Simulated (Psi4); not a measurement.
# CH2NOSi (SMILES O=C=N[SiH2]): UB3LYP/6-31G(d) (Cartesian functions)

Aim: the vertical doublet–quartet gap of CH2NOSi at UB3LYP/6-31G* (Cartesian functions), from 2 runs. 

The results are computed with Psi4 1.11.

1 further run of the same task is left out (set aside as unsound or not needed).

### Step 1. The structure to begin with

CH2NOSi: 6 atoms, total charge 0, spin state doublet. SMILES: `O=C=N[SiH2]`. The shape is that of a PBE0-D4/def2-TZVP optimisation.

Bond lengths: O1–C2 1.164 Å, C2–N3 1.195 Å, N3–Si4 1.706 Å, Si4–H5 1.486 Å, Si4–H6 1.486 Å. Angles: O1–C2–N3 178.3°, C2–N3–Si4 162.2°, N3–Si4–H5 108.6°, N3–Si4–H6 108.6°, H5–Si4–H6 111.4°.

### Step 2. Energy and gradient at UB3LYP/6-31G(d) (Cartesian functions)

Input file ch2nosi.in:

```
memory 1600 mb

molecule system {
  0 2
  O      1.089700    -2.025700     1.610400
  C      0.648500    -1.177800     0.945400
  N      0.216300    -0.284900     0.279200
  Si    -0.683300     0.591600    -0.875300
  H      0.261300     1.214200    -1.839100
  H     -1.490500     1.618700    -0.166800
  symmetry c1
}

set {
  reference uks
  puream false
  e_convergence 1e-09
  d_convergence 1e-08
  scf_type pk
  dft_radial_points 99
  dft_spherical_points 590
  maxiter 200
}

result, w = gradient("b3lyp/6-31G*", return_wfn=True)
oeprop(w, "LOWDIN_CHARGES", "MULLIKEN_CHARGES", "QUADRUPOLE", title="B3LYP")
```

On the command line:

```console
$ psi4 -n 1 ch2nosi.in ch2nosi.out
```

ch2nosi.out:

```text
[...]
  Running in c1 symmetry.
[...]
  Nuclear repulsion =  130.138313311121266
[...]
  Multiplicity = 2
[...]
  Nalpha       = 19
  Nbeta        = 18
[...]
    Number of basis functions: 68
[...]
   @UKS iter   1:  -458.54187509770765   -2.57611e-01   1.07160e-02 DIIS/ADIIS
[...]
   @UKS iter  15:  -458.75858031935906   -1.70530e-13   1.57274e-09 DIIS
[...]
   @S^2 Observed:                7.515341259E-01
[...]
  @UKS Final Energy:  -458.75858031935906
   => Energetics <=
    Nuclear Repulsion Energy =            130.1383133111212658
    One-Electron Energy =                -888.9250771503388933
    Two-Electron Energy =                 334.3962187349540045
    DFT Exchange-Correlation Energy =     -34.3680352150953965
    Empirical Dispersion Energy =           0.0000000000000000
    VV10 Nonlocal Energy =                  0.0000000000000000
    Total Energy =                       -458.7585803193590550
[...]
  -Total Gradient:
     Atom            X                  Y                   Z
    ------   -----------------  -----------------  -----------------
       1       -0.010592994884     0.020096066599    -0.015910416135
       2        0.002920954977    -0.005946746632     0.004488934460
       3        0.003914548582    -0.009474683865     0.006358896260
       4        0.003859908368    -0.002345444949     0.004647916427
       5       -0.000473042868    -0.001057733412     0.000611722639
       6        0.000371611569    -0.001270430211    -0.000196072794
[...]
 Multipole Moments:
 ------------------------------------------------------------------------------------
     Multipole            Electronic (a.u.)      Nuclear  (a.u.)        Total (a.u.)
 ------------------------------------------------------------------------------------
 L = 1.  Multiply by 2.5417464519 to convert [e a0] to [Debye]
 Dipole X            :          1.0277392           -1.3705832           -0.3428440
 Dipole Y            :         -3.0624869            3.4804320            0.4179451
 Dipole Z            :          1.8153104           -2.2751166           -0.4598061
 Magnitude           :                                                    0.7096773
 L = 2.  Multiply by 1.3450342976 to convert [e a0^2] to [Debye ang]
 Quadrupole XX       :        -96.9926362           74.6061056          -22.3865305
 Quadrupole XY       :        104.8711668         -104.2454687            0.6256981
[...]
  Mulliken Charges: (a.u.)
   Center  Symbol    Alpha    Beta     Spin     Total
       1     O     4.21607  4.16963  0.04644 -0.38570
       2     C     2.70803  2.67408  0.03395  0.61790
       3     N     3.73802  3.73024  0.00778 -0.46825
       4    SI     7.25121  6.40762  0.84359  0.34116
       5     H     0.54335  0.50922  0.03413 -0.05257
       6     H     0.54332  0.50921  0.03411 -0.05253
   Total alpha = 19.00000, Total beta = 18.00000, Total charge = -0.00000
  Lowdin Charges: (a.u.)
   Center  Symbol    Alpha    Beta     Spin     Total
[...]
```

Wall time 24 s (1 thread of Intel Xeon Platinum 8223CL at 3.00GHz (Skylake/Cascade Lake), shared host); peak memory 0.8 GiB.

### Step 3. The quartet: a single-point energy at UB3LYP/6-31G(d) (Cartesian functions)

Input file ch2nosi.in:

```
memory 1600 MB

molecule molecule1 {
  0 4
  O      1.089700    -2.025700     1.610400
  C      0.648500    -1.177800     0.945400
  N      0.216300    -0.284900     0.279200
  Si    -0.683300     0.591600    -0.875300
  H      0.261300     1.214200    -1.839100
  H     -1.490500     1.618700    -0.166800
  symmetry c1
  no_reorient
  no_com
}

set reference uks
set puream false
set e_convergence 1e-09
set d_convergence 1e-08
set scf_type pk
set dft_radial_points 99
set dft_spherical_points 590
set maxiter 200

energy_value, wavefunction = energy('b3lyp/6-31G*', return_wfn=True)
oeprop(wavefunction, 'WIBERG_LOWDIN_INDICES', 'MAYER_INDICES', 'DIPOLE')
print_variables()
```

On the command line:

```console
$ psi4 ch2nosi.in ch2nosi.out -n 1
```

ch2nosi.out:

```text
[...]
  Running in c1 symmetry.
[...]
  Nuclear repulsion =  130.138313311121237
[...]
  Multiplicity = 4
[...]
  Nalpha       = 20
  Nbeta        = 17
[...]
    Number of basis functions: 68
[...]
   @UKS iter   1:  -458.15747766541745    1.26786e-01   1.16602e-02 DIIS/ADIIS
[...]
   @UKS iter  21:  -458.50966482338185   -4.62137e-11   7.69431e-09 DIIS
[...]
   @S^2 Observed:                3.756109036E+00
[...]
    Orbital Energies [Eh]
    ---------------------
    Alpha Occupied:
       1A    -66.169015     2A    -19.222223     3A    -14.412159
       4A    -10.264085     5A     -5.318067     6A     -3.679673
       7A     -3.676626     8A     -3.673975     9A     -1.126225
      10A     -0.976669    11A     -0.651496    12A     -0.522159
      13A     -0.509407    14A     -0.479132    15A     -0.471350
      16A     -0.410918    17A     -0.359244    18A     -0.356433
      19A     -0.223725    20A     -0.055960
    Alpha Virtual:
      21A      0.001691    22A      0.044549    23A      0.073346
      24A      0.088429    25A      0.149281    26A      0.166959
[...]
  @UKS Final Energy:  -458.50966482338185
   => Energetics <=
    Nuclear Repulsion Energy =            130.1383133111212373
    One-Electron Energy =                -888.6240369760489557
    Two-Electron Energy =                 334.3617688196882796
    DFT Exchange-Correlation Energy =     -34.3857099781424367
    Empirical Dispersion Energy =           0.0000000000000000
    VV10 Nonlocal Energy =                  0.0000000000000000
    Total Energy =                       -458.5096648233818541
[...]
 Multipole Moments:
 ------------------------------------------------------------------------------------
     Multipole            Electronic (a.u.)      Nuclear  (a.u.)        Total (a.u.)
 ------------------------------------------------------------------------------------
 L = 1.  Multiply by 2.5417464519 to convert [e a0] to [Debye]
 Dipole X            :         -6.5875346            6.2876857           -0.2998489
 Dipole Y            :         27.2315711          -26.7422703            0.4893008
 Dipole Z            :        -12.2420387           11.8105993           -0.4314394
 Magnitude           :                                                    0.7179586
[...]
```

Run time: 25 s. Hardware: 1 thread of Intel Xeon Platinum 8223CL at 3.00GHz (Skylake/Cascade Lake), shared host; peak memory 0.8 GiB.

### Step 4. Results

Level: UB3LYP/6-31G* (Cartesian functions).

```
                                        quantity          value
                           doublet: total energy  -458.75858 Eh
                          doublet: dipole moment         1.80 D
     doublet: HOMO energy (highest over α and β)       -5.97 eV
      doublet: LUMO energy (lowest over α and β)       -3.07 eV
                                   doublet: ⟨S²⟩          0.752
               doublet: largest force on an atom     1.426 eV/Å
                           quartet: total energy  -458.50966 Eh
                          quartet: dipole moment         1.82 D
     quartet: HOMO energy (highest over α and β)       -1.52 eV
                                   quartet: ⟨S²⟩          3.756
vertical energy of the quartet above the doublet       6.773 eV
```

At this shape the quartet lies 6.77 eV (654 kJ/mol) above the doublet. The largest force (doublet) is 1.43 eV/Å: the shape isn't a stationary point for this species at this level.
